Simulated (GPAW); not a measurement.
The system is GdO.

```xyz
2
Lattice="2.8018 0.0000 0.0000 0.0000 2.8018 0.0000 0.0000 0.0000 2.8018" Properties=species:S:1:pos:R:3 pbc="T T T"
Gd    0.0000    0.0000    0.0000
O     1.4009    1.4009    1.4009
```

The cell comes from a database or a generator and needn't be the stable form of this composition.

Base run:

- Program: GPAW 26.7.0
- Functional: PBE
- Potentials or basis: JTH PAW 2.0, PBE
- Cutoff: 800 eV
- Basis: pw
- k mesh: 9 × 9 × 9
- Occupations: fermi-dirac, width 0.05 eV
- Spin: collinear spin, ferromagnetic start
- Starting moments: [7.0, 0.0] μB

Its results: pressure 52.6 GPa; net moment 6.99 μB per cell; site moments Gd +6.87; O +0.01 μB.

The run is repeated on the same cell with these changes: potentials or basis from JTH PAW 2.0, PBE to GPAW PAW data sets (gpaw-data 1.2.1). What comes out?

Pressure 49.0 GPa; net moment 6.98 μB per cell; site moments Gd +6.76; O +0.01 μB.

Caveats: one-centre terms of the f shell are cut off; the pressure on the cell as given is tens of GPa; a cell with one magnetic atom can't hold antiferromagnetic order, which such compounds often take; the program truncates these outside data sets (some runs).

Run times: of two timed runs behind this (PBE band structure; inputs of 2 atoms), the shorter took 52 s of wall time and the longer 54 s, on one thread of Intel Xeon 6975P-C (Granite Rapids). The hosts were shared with other jobs, which can slow a run.
